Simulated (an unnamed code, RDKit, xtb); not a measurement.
# C2HInLiO: a search for the lowest isomer, part 2 of 2

Task: start from the formula C2HInLiO (odd number of electrons), draw up candidate structures, narrow them down in stages, and characterise the one that lies lowest at 298.15 K.

xtb, the unnamed code and PySCF; isolated molecules. Earlier steps stand in the parts before.

**11. c707a at CCSD(T)/def2-SVP**

Input file input.yaml:

```yaml
crystal:
  periodic: [false, false, false]
  atoms:
    - {symbol: C, position_ang: [-0.230710, 0.408891, -0.556874]}
    - {symbol: C, position_ang: [-0.232835, -0.803812, -0.912306]}
    - {symbol: In, position_ang: [-0.842363, 1.475067, 2.353168]}
    - {symbol: Li, position_ang: [-0.715947, -1.346967, 0.977315]}
    - {symbol: O, position_ang: [-0.278003, 1.504710, -0.025862]}
    - {symbol: H, position_ang: [-0.064562, -1.396231, -1.802140]}
basis:
  gaussian: {orbitals: def2-SVP}
magnetization: {spin_polarized: true, initial_magnetization: 1}
correlation: {method: ccsd_t, frozen_orbitals: {In: 4, C: 1, O: 1, H: 0, Li: 0}}
scf: {omitted_lower_state_checks: [cluster_reference]}
```

On the command line:

```bash
$ dft run input.yaml --threads 1 --pin off --max-ram 2610MiB --events-out events.jsonl --progress --plain --runs-dir runs
```

Standard output, cut to the lines that bear on the results:

```text
Warning: RAYON_NUM_THREADS=1 ignored (pool sized by the plan → 1); use --threads N
Functional definition: HF
  name "HF"
[...]
940 factors; integrals over basis functions are off by at most 1.1e-3 eV
[...]
mean field -9461.51864242 eV, -347.7043968612 hartree, gradient 3.3e-6 eV, S^2 0.772075; 7 other end points of the search recorded, 0 dependent functions left out
7 core orbitals not correlated: weight in the atoms' cores, before any rotation towards them, 1.000 or more for the frozen orbitals, at most 0.000 for the correlated occupied ones
reference -9461.51864242 eV, -347.7043968612 hartree; 16, 15 occupied and 59, 60 virtual orbitals, 940 factors
second order -13.77887072 eV of doubles, -0.00000000 eV of singles
cycle   1  -13.64257289 eV  change    1.4e-1 eV  update   1.3e-1
[...]
cycle  12  -14.30426805 eV  change   -1.1e-5 eV  update   2.3e-5
perturbative correction -0.62284683 eV, -0.0228891987 hartree
Total energy: -9476.44575729 eV, -348.2529582149 hartree
Checks for a lower state left out: cluster_reference
```

Wall time 70 s (1 thread of Intel Xeon at 2.50GHz (Skylake/Cascade Lake), shared host); peak memory 0.6 GiB.

**12. The ranking**

Energies in kcal/mol from c233a; G adds the thermal terms to the CCSD(T)/def2-SVP + MP2/def2-TZVPP - MP2/def2-SVP energy.

```csv
label,SMILES,spin,PBE0-D3(BJ)/def2-SVP,HF/def2-SVP,MP2/def2-SVP,CCSD(T)/def2-SVP + MP2/def2-TZVPP - MP2/def2-SVP,G,share at equilibrium,T1
c233a,[CH]1[In][Li]2[O][C]12 ‡,doublet,0.0,0.0,0.0,0.0,0.0,100.0 %,0.017
c707a,[CH]1[Li]2[In][O][C]12 ‡,doublet,7.5,4.8,7.1,6.3,5.6,< 0.1 %,0.017
c992a,[In][CH][C]1[Li][O]1 ‡,doublet,15.6,18.9,21.9,15.2,14.5,< 0.1 %,0.027
```

‡ marks the bonded skeleton alone, with all bonds drawn single: no Lewis structure was assigned that passes a check against the bond lengths.

Lowest found: c233a, `[CH]1[In][Li]2[O][C]12` ‡, a doublet of point group Cs. Bond lengths: C1–C2 1.264 Å, C1–In3 2.455 Å, In3–Li4 3.097 Å, C2–O5 1.222 Å, Li4–O5 1.805 Å, C1–H6 1.081 Å. Angles: C1–C2–O5 170.6°, C2–C1–In3 97.6°, C1–In3–Li4 74.1°, In3–Li4–O5 89.7°, C2–O5–Li4 108.1°, C2–C1–H6 141.8°, In3–C1–H6 120.7°.

```xyz
6

C     0.3847   -0.2454   -0.7428
C     0.1494    0.3792    0.3305
In   -1.8201   -1.2947   -0.9954
Li   -1.9724    0.3842    1.6026
O    -0.2612    0.9018    1.3560
H     1.1653   -0.4206   -1.4699
```

‡ marks the bonded skeleton alone, with all bonds drawn single: no Lewis structure was assigned that passes a check against the bond lengths.

**13. Density, orbitals and dipole (PBE0/def2-TZVPD)**

Input file input.yaml:

```yaml
crystal:
  periodic: [false, false, false]
  atoms:
    - symbol: C
      position_ang: [0.384662, -0.245412, -0.742805]
    - symbol: C
      position_ang: [0.149391, 0.379181, 0.330528]
    - symbol: In
      position_ang: [-1.820102, -1.294739, -0.995396]
    - symbol: Li
      position_ang: [-1.972399, 0.384223, 1.602573]
    - symbol: O
      position_ang: [-0.261232, 0.901834, 1.356037]
    - symbol: H
      position_ang: [1.165251, -0.420570, -1.469923]
basis:
  gaussian:
    orbitals: def2-TZVPD
output:
  forces: true
  orbitals: {seedname: orbitals}
magnetization:
  spin_polarized: true
  initial_magnetization: 1
hamiltonian:
  xc: pbe0
```

On the command line:

```bash
$ dft run input.yaml --threads 1 --pin off --max-ram 2610MiB --events-out events.jsonl --progress --plain --runs-dir runs
```

Standard output, cut to the lines that bear on the results:

```text
Warning: RAYON_NUM_THREADS=1 ignored (pool sized by the plan → 1); use --threads N
[... 2 set-up lines as earlier in the session ...]
[...]
1261 factors; their error is unknown
[...]
mean field -9512.02987553 eV, -349.5606504403 hartree, gradient 4.3e-5 eV, S^2 0.755336; 2 other end points of the search recorded, 0 dependent functions left out
[...]
reference -9512.02992161 eV, -349.5606521338 hartree; 23, 22 occupied and 173, 174 virtual orbitals, 1261 factors
Total energy: -9512.02992161 eV, -349.5606521338 hartree
Atom 0 at     0.384662    -0.245412    -0.742805 Å, force     0.003350     0.274677     0.408561 eV/Å
Atom 1 at     0.149391     0.379181     0.330528 Å, force     0.026551    -0.322413    -0.497985 eV/Å
Atom 2 at    -1.820102    -1.294739    -0.995396 Å, force     0.093072     0.058006     0.031070 eV/Å
Atom 3 at    -1.972399     0.384223     1.602573 Å, force    -0.007060    -0.028959    -0.038957 eV/Å
Atom 4 at    -0.261232     0.901834     1.356037 Å, force     0.146866    -0.068829    -0.190191 eV/Å
Atom 5 at     1.165251    -0.420570    -1.469923 Å, force    -0.262778     0.087518     0.287503 eV/Å
Dipole moment:    -0.340071     0.147122     0.422281 e Å
```

Wall time 48 s (1 thread of Intel Xeon at 2.50GHz (Skylake/Cascade Lake), shared host); peak memory 0.57 GiB.

**14. What came out**

What follows sums up all 2 parts.

| quantity | value |
| --- | --- |
| lowest structure found | [CH]1[In][Li]2[O][C]12 ‡, doublet, Cs |
| next finalist | [CH]1[Li]2[In][O][C]12 ‡, doublet, 5.6 kcal/mol higher in G |
| share at equilibrium, among the finalists | 100.0 % |
| funnel | 57 starts, 28 minima at GFN2-xTB, 13 screening runs, 6 relaxed, 3 ranked |
| harmonic wavenumbers, lowest and highest (PBE0-D3(BJ)/def2-SVP) | 109 and 3383 cm⁻¹ |
| rotational constants, same geometry | 0.2656, 0.0599, 0.04888 cm⁻¹ |
| dipole moment (PBE0/def2-TZVPD) | 2.70 D |
| HOMO energy (highest over α and β) (PBE0/def2-TZVPD) | -4.00 eV |
| LUMO energy (lowest over α and β) (PBE0/def2-TZVPD) | -1.65 eV |

The search ends on `[CH]1[In][Li]2[O][C]12` ‡. Among the finalists first place is clear (5.6 kcal/mol); structures outside the list aren't covered. PBE0-D3(BJ)/def2-SVP, HF/def2-SVP and MP2/def2-SVP already put its bonding pattern lowest among the structures in one piece. Spin-orbit coupling, which matters for elements this heavy, is left out. The search is not exhaustive (a finite list of starts, one conformer a finalist), so a lower isomer can't be ruled out. Patterns outside the rules of the enumeration were met only by chance.

‡ marks the bonded skeleton alone, with all bonds drawn single: no Lewis structure was assigned that passes a check against the bond lengths.
